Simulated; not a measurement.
# LiInC3: what a guessed cell relaxes into, part 3 of 4

The task: take a trial cell of LiInC3 to zero force and stress.

DFT PBE, scalar-relativistic, plane waves, PAW. Earlier steps stand in the parts before.

**4. Coarse relaxation, continued**

The end of the coarse run is made exact in the group found at a tolerance of 0.06 Å and reduced to its primitive cell.

File input.yaml:

```yaml
crystal:
  lattice:
    - [1.626533265, -5.1594558622, 0.0]
    - [1.626533265, 5.1594558622, 0.0]
    - [0.0, 0.0, 4.289418045]
  atoms:
    - { symbol: Li, position: [0.0, 0.0, 0.5] }
    - { symbol: In, position: [0.5, 0.5, 0.0] }
    - { symbol: C, position: [0.5, 0.5, 0.5] }
    - { symbol: C, position: [0.5, 0.0, 0.0] }
    - { symbol: C, position: [0.0, 0.5, 0.0] }
basis:
  ecutwfc: 420
kpoints:
  mp_grid: { grid: [6, 6, 4] }
hamiltonian:
  xc: pbe
scf:
  occupations: { method: gaussian, width: 0.1 }
  lower_state_search: "off"
output:
  forces: true
  stress: true
  eigenvalues: true
relax:
  adjacent_minimum: "off"
  f_tol: 0.04
  max_steps: 70
  cell: { stress_tol: 0.4 }
```

Command:

```
dft run input.yaml --threads 1 --pin off --max-ram 2048MiB --backend cpu --events-out ev --progress --plain --runs-dir out
```

The program printed:

```text
Warning: RAYON_NUM_THREADS=1 ignored (pool sized by the plan → 1); use --threads N
Engine: dft, aarch64-unknown-linux-gnu
Pseudopotentials: kind: paw
Pseudopotential: Li, paw, valence charge 3, recommended cutoff 420 eV (normal), Li.paw
Pseudopotential: In, paw, valence charge 13, recommended cutoff 420 eV (normal), In.paw
Pseudopotential: C, paw, valence charge 4, recommended cutoff 420 eV (normal), C.paw
Functional definition: PBE
  parameter kappa = 0.804
  parameter beta = 0.06672455060314922
  exchange = pbe_x(kappa = kappa, mu = beta*pi^2/3)
  correlation = pbe_c(beta = beta)
Crystal: 5 atoms, lattice volume = 71.994 Å³
Basis set: ecut = 420 eV, 1387 PW (Γ), exchange–correlation on 80×80×60 points (8 copies of the dense FFT grid, shifted against one another)
Bands: 19, of which v1, the nominal top of the filled ones, is band 14 counted from 1 (13 counted from 0)
Symmetry: 8 space group operations
Space group: Cmmm (ITA 65), of the structure as read, at distance tolerance 4.2e-5 Å
k-points: 39 of 144
Non-local potential: Li, projectors of the file, l = 0: 3, l = 1: 2, l = 2: 1
Non-local potential: In, projectors of the file, l = 0: 2, l = 1: 2, l = 2: 2, l = 3: 2
Non-local potential: C, projectors of the file, l = 0: 2, l = 1: 2, l = 2: 1
PAW form: soft (Blöchl's): semilocal exchange-correlation on the pseudo side does not see the compensation charge
PAW one-centre angular grid: Li, 110 points (default); XC on 64 Gauss nodes
PAW one-centre angular grid: In, 590 points (default); XC on 64 Gauss nodes
PAW one-centre angular grid: C, 110 points (default); XC on 64 Gauss nodes
Initial density: superposition of atomic densities (neutral atoms: chi_scale 0, normalization atom), corrected by the library's trained network
Initial wavefunctions: pseudopotential atomic-orbital guess
Functional: x = pbe(κ = 0.804, μ = 0.2195149727645171), c = pbe(β = 0.06672455060314922)
SCF iter   1: F=—  HF=-6544.123793 eV  |F-HF|=—  |Δ(HF+E_count)|=         —  Δρ=8.85e-3  dr2=3.77e-2  ethr=1.77e-3  ⟨swp⟩=5.8  Hψ=3741  notcnv=0
preconditioner: auto → LDOS  [metal: Δε(μ)=0.057 eV  Ē_g=11.916 eV  σ=0.100 eV  W_gap=0.30  n_scr=12 (ndim 8)  ℏωp=22.3 eV  f_vac=0.069  D(μ)=2.17/eV (n_scr^D=12)  β→1.0]
SCF iter   2: F=—  HF=-6544.119257 eV  |F-HF|=—  |Δ(HF+E_count)|=   4.54e-3  Δρ=4.42e-3  dr2=3.37e-2  ethr=1.35e-4  ⟨swp⟩=2.1  Hψ=1471  notcnv=0  defer=6
SCF iter   3: F=—  HF=-6544.116338 eV  |F-HF|=—  |Δ(HF+E_count)|=   2.92e-3  Δρ=8.02e-4  dr2=8.30e-4  ethr=1.20e-4  ⟨swp⟩=1.1  Hψ=725  notcnv=0  defer=6
SCF iter   4: F=—  HF=-6544.116399 eV  |F-HF|=—  |Δ(HF+E_count)|=   6.08e-5  Δρ=2.82e-4  dr2=5.75e-5  ethr=2.97e-6  ⟨swp⟩=1.9  Hψ=832  notcnv=0  defer=6
SCF iter   5: F=—  HF=-6544.116406 eV  |F-HF|=—  |Δ(HF+E_count)|=   6.58e-6  Δρ=1.05e-4  dr2=5.41e-6  ethr=2.05e-7  ⟨swp⟩=2.5  Hψ=1205  notcnv=0  defer=6
SCF iter   6: F=—  HF=-6544.116406 eV  |F-HF|=—  |Δ(HF+E_count)|=   3.40e-7  Δρ=4.48e-5  dr2=1.01e-6  ethr=1.93e-8  ⟨swp⟩=2.0  Hψ=1222  notcnv=0  defer=6
SCF iter   7: F=-6544.116406 eV  HF=-6544.116406 eV  |F-HF|=5.05e-9  |Δ(HF+E_count)|=   2.54e-7  Δρ=8.72e-6  dr2=4.74e-8  ethr=3.57e-10  ⟨swp⟩=5.1  Hψ=3281  notcnv=0
SCF 1 converged in 7 iterations: F = -6544.116406 eV  dr2 = 4.74e-8
relax step   1: F+E_penalty+E_count = -6544.11640570 eV  Δ(F+E_penalty+E_count) = +0.000e0 eV  max|allowed force component| = 1.262e-30 eV/Å  Δτ_max = 0.0000 Å  P = -2.836 GPa  Ω = 71.994 Å³  (7 SCF iters, dr2 threshold 1.00e-7 eV, accepted)
Crystal: 5 atoms, lattice volume = 72.220 Å³
Basis set: ecut = 420 eV, 1415 PW (Γ), exchange–correlation on 80×80×60 points (8 copies of the dense FFT grid, shifted against one another)
Initial density: handed on by an earlier stage of this run
Initial wavefunctions: those handed on with the density
iter 1 solved again at ethr=1.75e-5 eV; its pass at ethr=3.10e-3 eV (dr2=4.90e-3 eV) is discarded
SCF iter   1: F=—  HF=-6544.172292 eV  |F-HF|=—  |Δ(HF+E_count)|=         —  Δρ=2.81e-3  dr2=5.09e-3  ethr=1.75e-5  ⟨swp⟩=1.3  Hψ=4664  notcnv=0
preconditioner: auto → LDOS  [metal: Δε(μ)=0.018 eV  Ē_g=12.016 eV  σ=0.100 eV  W_gap=0.10  n_scr=12 (ndim 8)  ℏωp=22.3 eV  f_vac=0.062  D(μ)=2.47/eV (n_scr^D=14)  β→1.0]
SCF iter   2: F=—  HF=-6544.170862 eV  |F-HF|=—  |Δ(HF+E_count)|=   1.43e-3  Δρ=1.06e-3  dr2=1.51e-3  ethr=1.75e-5  ⟨swp⟩=2.0  Hψ=1038  notcnv=0
SCF iter   3: F=—  HF=-6544.170809 eV  |F-HF|=—  |Δ(HF+E_count)|=   5.30e-5  Δρ=3.48e-4  dr2=8.13e-5  ethr=5.40e-6  ⟨swp⟩=1.0  Hψ=742  notcnv=0
SCF iter   4: F=—  HF=-6544.170817 eV  |F-HF|=—  |Δ(HF+E_count)|=   8.32e-6  Δρ=1.47e-4  dr2=1.22e-5  ethr=2.90e-7  ⟨swp⟩=2.6  Hψ=1263  notcnv=0
SCF iter   5: F=—  HF=-6544.170815 eV  |F-HF|=—  |Δ(HF+E_count)|=   1.51e-6  Δρ=6.22e-5  dr2=1.85e-6  ethr=4.37e-8  ⟨swp⟩=2.0  Hψ=1214  notcnv=0
SCF iter   6: F=-6544.170815 eV  HF=-6544.170815 eV  |F-HF|=4.50e-8  |Δ(HF+E_count)|=   1.90e-7  Δρ=1.09e-5  dr2=1.22e-7  ethr=1.79e-9  ⟨swp⟩=6.2  Hψ=3378  notcnv=0
SCF 2 converged in 6 iterations: F = -6544.170815 eV  dr2 = 1.22e-7
relax step   2: F+E_penalty+E_count = -6544.17081517 eV  Δ(F+E_penalty+E_count) = -5.441e-2 eV  max|allowed force component| = 1.784e-28 eV/Å  Δτ_max = 0.0000 Å  P = -2.078 GPa  Ω = 72.220 Å³  energy of the carried Pulay correction = -3.877e-4 eV  (6 SCF iters, dr2 threshold 5.00e-7 eV, accepted)
Crystal: 5 atoms, lattice volume = 71.459 Å³
Basis set: ecut = 420 eV, 1395 PW (Γ), exchange–correlation on 80×80×60 points (8 copies of the dense FFT grid, shifted against one another)
iter 1 solved again at ethr=2.25e-3 eV; its pass at ethr=3.10e-3 eV (dr2=6.29e-1 eV) is discarded
SCF iter   1: F=—  HF=-6544.393890 eV  |F-HF|=—  |Δ(HF+E_count)|=         —  Δρ=1.93e-2  dr2=6.29e-1  ethr=2.25e-3  ⟨swp⟩=1.1  Hψ=4971  notcnv=0
preconditioner: auto → LDOS  [metal: Δε(μ)=0.032 eV  Ē_g=12.272 eV  σ=0.100 eV  W_gap=0.18  n_scr=12 (ndim 8)  ℏωp=22.4 eV  f_vac=0.063  D(μ)=2.81/eV (n_scr^D=22)  β→1.0]
SCF iter   2: F=—  HF=-6544.332727 eV  |F-HF|=—  |Δ(HF+E_count)|=   6.12e-2  Δρ=6.48e-3  dr2=3.62e-2  ethr=2.25e-3  ⟨swp⟩=1.7  Hψ=790  notcnv=0
SCF iter   3: F=—  HF=-6544.332227 eV  |F-HF|=—  |Δ(HF+E_count)|=   5.00e-4  Δρ=2.81e-3  dr2=7.70e-3  ethr=1.29e-4  ⟨swp⟩=1.4  Hψ=1048  notcnv=0  defer=2
SCF iter   4: F=—  HF=-6544.331551 eV  |F-HF|=—  |Δ(HF+E_count)|=   6.76e-4  Δρ=1.11e-3  dr2=6.10e-4  ethr=2.75e-5  ⟨swp⟩=1.9  Hψ=881  notcnv=0  defer=2
SCF iter   5: F=—  HF=-6544.331535 eV  |F-HF|=—  |Δ(HF+E_count)|=   1.58e-5  Δρ=5.53e-4  dr2=1.49e-4  ethr=2.18e-6  ⟨swp⟩=2.4  Hψ=1229  notcnv=0  defer=2
SCF iter   6: F=—  HF=-6544.331541 eV  |F-HF|=—  |Δ(HF+E_count)|=   5.69e-6  Δρ=2.63e-4  dr2=4.11e-5  ethr=5.32e-7  ⟨swp⟩=2.0  Hψ=1208  notcnv=0  defer=2
SCF iter   7: F=—  HF=-6544.331535 eV  |F-HF|=—  |Δ(HF+E_count)|=   6.07e-6  Δρ=5.40e-5  dr2=1.33e-6  ethr=1.47e-7  ⟨swp⟩=2.0  Hψ=1200  notcnv=0  defer=2
SCF iter   8: F=-6544.331535 eV  HF=-6544.331535 eV  |F-HF|=1.06e-8  |Δ(HF+E_count)|=   5.03e-7  Δρ=7.78e-6  dr2=7.71e-8  ethr=1.79e-9  ⟨swp⟩=7.1  Hψ=3428  notcnv=0
SCF 3 converged in 8 iterations: F = -6544.331535 eV  dr2 = 7.71e-8
relax step   3: F+E_penalty+E_count = -6544.33153531 eV  Δ(F+E_penalty+E_count) = -1.607e-1 eV  max|allowed force component| = 5.331e-29 eV/Å  Δτ_max = 0.0000 Å  P = -5.494 GPa  Ω = 71.459 Å³  energy of the carried Pulay correction = +6.898e-4 eV  (8 SCF iters, dr2 threshold 5.00e-7 eV, accepted)
[... from here on, the SCF cycles and remarks between the steps are left out ...]
relax step   4: F+E_penalty+E_count = -6544.65538910 eV  Δ(F+E_penalty+E_count) = -3.239e-1 eV  max|allowed force component| = 1.223e-30 eV/Å  Δτ_max = 0.0000 Å  P = +1.741 GPa  Ω = 69.082 Å³  energy of the carried Pulay correction = +4.121e-3 eV  (7 SCF iters, dr2 threshold 5.00e-7 eV, accepted)
relax step   5: F+E_penalty+E_count = -6544.72226523 eV  Δ(F+E_penalty+E_count) = -6.688e-2 eV  max|allowed force component| = 9.861e-30 eV/Å  Δτ_max = 0.0000 Å  P = +0.781 GPa  Ω = 72.103 Å³  energy of the carried Pulay correction = -4.044e-4 eV  (7 SCF iters, dr2 threshold 5.00e-7 eV, accepted)
relax step   6: F+E_penalty+E_count = -6544.73694469 eV  Δ(F+E_penalty+E_count) = -1.468e-2 eV  max|allowed force component| = 1.751e-29 eV/Å  Δτ_max = 0.0000 Å  P = -0.023 GPa  Ω = 74.525 Å³  energy of the carried Pulay correction = -3.852e-3 eV  (6 SCF iters, dr2 threshold 5.00e-7 eV, accepted)
relax step   7: F+E_penalty+E_count = -6544.73749201 eV  Δ(F+E_penalty+E_count) = -5.473e-4 eV  max|allowed force component| = 1.010e-29 eV/Å  Δτ_max = 0.0000 Å  P = -0.136 GPa  Ω = 74.472 Å³  energy of the carried Pulay correction = -3.745e-3 eV  (5 SCF iters, dr2 threshold 5.00e-7 eV, accepted)
relax step   8: F+E_penalty+E_count = -6544.73765937 eV  Δ(F+E_penalty+E_count) = -1.674e-4 eV  max|allowed force component| = 5.049e-30 eV/Å  Δτ_max = 0.0000 Å  P = +0.022 GPa  Ω = 74.415 Å³  energy of the carried Pulay correction = -3.668e-3 eV  (3 SCF iters, dr2 threshold 4.68e-7 eV, accepted)
relax step   9: F+E_penalty+E_count = -6544.77391417 eV  Δ(F+E_penalty+E_count) = -3.625e-2 eV  max|allowed force component| = 3.787e-30 eV/Å  Δτ_max = 0.0000 Å  P = +0.481 GPa  Ω = 74.415 Å³  stress off target by 1.32e0 GPa  SCF on the basis re-selected at this cell (its energy is not comparable with the rows above)  (6 SCF iters)
relax step  10: F+E_penalty+E_count = -6544.78037753 eV  Δ(F+E_penalty+E_count) = -6.463e-3 eV  max|allowed force component| = 2.524e-30 eV/Å  Δτ_max = 0.0000 Å  P = +0.255 GPa  Ω = 75.846 Å³  energy of the carried Pulay correction = -2.388e-3 eV  (6 SCF iters, dr2 threshold 5.00e-7 eV, accepted)
relax step  11: F+E_penalty+E_count = -6544.78034769 eV  Δ(F+E_penalty+E_count) = +2.984e-5 eV  max|allowed force component| = 5.236e-29 eV/Å  Δτ_max = 0.0000 Å  P = +0.030 GPa  Ω = 76.835 Å³  energy of the carried Pulay correction = -4.193e-3 eV  (5 SCF iters, dr2 threshold 5.00e-7 eV, accepted)
iter 1 solved again at ethr=6.56e-8 eV; its pass at ethr=3.10e-3 eV (dr2=1.84e-5 eV) is discarded
SCF iter   1: F=—  HF=-6544.785120 eV  |F-HF|=—  |Δ(HF+E_count)|=         —  Δρ=1.82e-4  dr2=3.93e-6  ethr=6.56e-8  ⟨swp⟩=3.5  Hψ=5870  notcnv=0
preconditioner: auto → LDOS  [metal: Δε(μ)=0.046 eV  Ē_g=12.775 eV  σ=0.100 eV  W_gap=0.24  n_scr=14 (ndim 8)  ℏωp=21.6 eV  f_vac=0.093  D(μ)=2.07/eV (n_scr^D=14)  β→1.0]
SCF iter   2: F=—  HF=-6544.785276 eV  |F-HF|=—  |Δ(HF+E_count)|=   1.55e-4  Δρ=2.47e-5  dr2=4.00e-7  ethr=1.40e-8  ⟨swp⟩=2.1  Hψ=1227  notcnv=0
SCF iter   3: F=—  HF=-6544.785272 eV  |F-HF|=—  |Δ(HF+E_count)|=   3.82e-6  Δρ=9.71e-6  dr2=5.14e-8  ethr=1.43e-9  ⟨swp⟩=2.0  Hψ=1248  notcnv=0
SCF iter   4: F=-6544.785272 eV  HF=-6544.785272 eV  |F-HF|=3.58e-10  |Δ(HF+E_count)|=   1.08e-8  Δρ=1.63e-6  dr2=1.32e-9  ethr=1.14e-11  ⟨swp⟩=4.0  Hψ=3211  notcnv=0
SCF 12 converged in 4 iterations: F = -6544.785272 eV  dr2 = 1.32e-9
relax step  12: F+E_penalty+E_count = -6544.78527170 eV  Δ(F+E_penalty+E_count) = -4.924e-3 eV  max|allowed force component| = 5.234e-29 eV/Å  Δτ_max = 0.0000 Å  P = +0.046 GPa  Ω = 76.835 Å³  stress off target by 1.70e-1 GPa  SCF on the basis re-selected at this cell (its energy is not comparable with the rows above)  (4 SCF iters)
basis re-selected at this cell: Δ(F+E_penalty+E_count) = -4.924e-3 eV, ΔP = +0.016 GPa vs the last step (what re-selecting the basis moved, of the pressure what is left beyond the Pulay correction that the steps carried, after the strain that the cell walked since its last selection, with what the two solves' SCF thresholds leave and, on support functions, any second-order correction that the steps lacked; it is no measure of the basis error at this ecutwfc). This SCF's stress stands 1.70e-1 GPa from its target on what of the cell is left free (relax.cell.stress_tol is 4.00e-1 GPa) and its largest allowed force component is 5.23e-29 eV/Å (relax.f_tol is 4.00e-2 eV/Å): within both
SCF converged after 4 iterations
Free energy (F): -6544.785272 eV
Harris-Foulkes:  -6544.785272 eV  (|F-HF|=3.58e-10)
Internal energy: -6544.774940 eV  (E = F + TS)
E sigma→0 (E₀):  -6544.780106 eV
Entropy (-TS):   -0.010332 eV (-2.066 meV/atom)
Fermi energy:    4.725521 eV
--- Per-component energies (eV) ---
  E_band       = -196.955932
  E_kinetic    = 525.094820
  E_local      = -2195.065965  (includes V_loc(G=0)·N_el)
  E_nonlocal   = 415.200517
  E_hartree    = 838.578479
  E_xc         = -364.574985
  E_vxc        = -284.310918  (∫ρ·V_xc dr)
  E_paw        = -4472.842510  (= ΣΔE_a)
  E_vpaw       = -335.030905  (= ΣTr[D̂ρ^β])
  E_aug_tail   = 0.000051  (compensation charges beyond the density's cutoff)
  E_ewald      = -1291.165348
  E_smearing   = -0.010332  (= −TS)
  E_closure    = -0.000000  (closes the sum)
  Σ components = -6544.785272   (vs F -6544.785272, Δ=0.00e0)
--- Forces (eV/Å), atoms counted from 1 ---
  atom   1  Li     0.00000000     0.00000000    -0.00000000
  atom   2  In     0.00000000     0.00000000    -0.00000000
  atom   3  C      0.00000000     0.00000000    -0.00000000
  atom   4  C     -0.00000000    -0.00000000    -0.00000000
  atom   5  C     -0.00000000    -0.00000000    -0.00000000
  max |Σ_I F_I| component: 8.14e-29 eV/Å
--- Stress (GPa, compression-positive) ---
       -0.013076      -0.000000      -0.000000
       -0.000000       0.170418      -0.000000
       -0.000000      -0.000000      -0.018124
  P = ⅓ Tr σ = 0.0464 GPa (0.464 kbar)
--- Band table (eV; the first three rows and the last of 39) ---
  k-point 0: bands = ["-39.8398", "-10.5528", "-10.3698", "-10.0332", "-9.8174", "-9.7633", "-9.7320", "-5.0068", "-2.9260", "-0.4758", "0.3861", "1.2042", "3.0300", "3.2560", "3.4223", "7.3801", "9.9084", "9.9843", "11.4774"]
  k-point 1: bands = ["-39.8393", "-10.4961", "-10.3516", "-9.9905", "-9.8388", "-9.7630", "-9.7507", "-4.8214", "-2.9231", "-1.4924", "-0.3228", "0.7719", "3.3693", "3.6126", "5.9028", "7.4069", "8.7273", "10.8369", "11.4616"]
  k-point 2: bands = ["-39.8388", "-10.4536", "-10.3247", "-9.9363", "-9.8600", "-9.7692", "-9.7627", "-4.4606", "-2.9206", "-2.8353", "-0.1614", "0.5281", "3.5047", "3.8140", "7.4343", "7.8394", "8.7819", "10.9357", "11.4365"]
  k-point 38: bands = ["-39.8388", "-10.4519", "-10.1319", "-10.1249", "-9.8608", "-9.7692", "-9.7627", "-4.4454", "-3.2839", "-2.9085", "0.3802", "0.9602", "3.8010", "3.8134", "6.0081", "7.4041", "9.1756", "10.3158", "11.5876"]
--- Relaxed structure (10 steps of the walk, 10 accepted, 2 SCFs on fresh bases) ---
  F+E_penalty+E_count = -6544.78527170 eV   max|allowed force component| = 5.234e-29 eV/Å   (the final SCF, on the basis selected at the relaxed cell)
  cell:  # Å, volume = 76.8347 Å³
    - [1.4730804539083908, -6.111168730583392, 0.0]
    - [1.4730804539083908, 6.111168730583392, 0.0]
    - [0.0, 0.0, 4.267530230907811]
  atoms:
    - { symbol: Li, position: [-6.268085250365895e-35, -9.254338058143213e-35, 0.5] }
    - { symbol: In, position: [0.49999999999999994, 0.49999999999999994, 0.0] }
    - { symbol: C, position: [0.49999999999999994, 0.49999999999999994, 0.5] }
    - { symbol: C, position: [0.49999999999999994, 0.0, 0.0] }
    - { symbol: C, position: [0.0, 0.49999999999999994, 0.0] }
```

It took 36 s on 1 thread of Arm Neoverse V2, shared host; peak memory 0.4 GiB.

Step by step:

```csv
step,energy from step 1 (eV/cell),largest force component (eV/Å),pressure (GPa),volume (Å³)
1,0.0000,0.0000,-2.84,71.99
2,-0.0544,0.0000,-2.08,72.22
3,-0.2151,0.0000,-5.49,71.46
4,-0.5390,0.0000,1.74,69.08
5,-0.6059,0.0000,0.78,72.10
6,-0.6205,0.0000,-0.02,74.52
7,-0.6211,0.0000,-0.14,74.47
8,-0.6213,0.0000,0.02,74.42
9,-0.6575,0.0000,0.48,74.42
10,-0.6640,0.0000,0.26,75.85
11,-0.6639,0.0000,0.03,76.83
12,-0.6689,0.0000,0.05,76.83
```

Step 1 is the start. Steps 9, 12 each repeat the geometry before them on a plane-wave basis chosen anew, so the energy can jump there without any move.

Lengths and angles in the start's conventional setting:

|  | before | after | change |
| --- | --- | --- | --- |
| a (Å) | 3.253 | 2.946 | -9.4 % |
| b (Å) | 10.319 | 12.222 | +18.4 % |
| c (Å) | 4.289 | 4.268 | -0.5 % |
| volume (Å³/atom) | 14.40 | 15.37 | +6.7 % |
| shortest distance (Å) | 1.627 | 1.473 | -9.4 % |
| space group (0.01 Å) | Cmmm | Cmmm | same |

Forces and stress were held to the start's 8 operations: a distortion of lower symmetry was not tested.

(Part 3 of 4 ends here.)
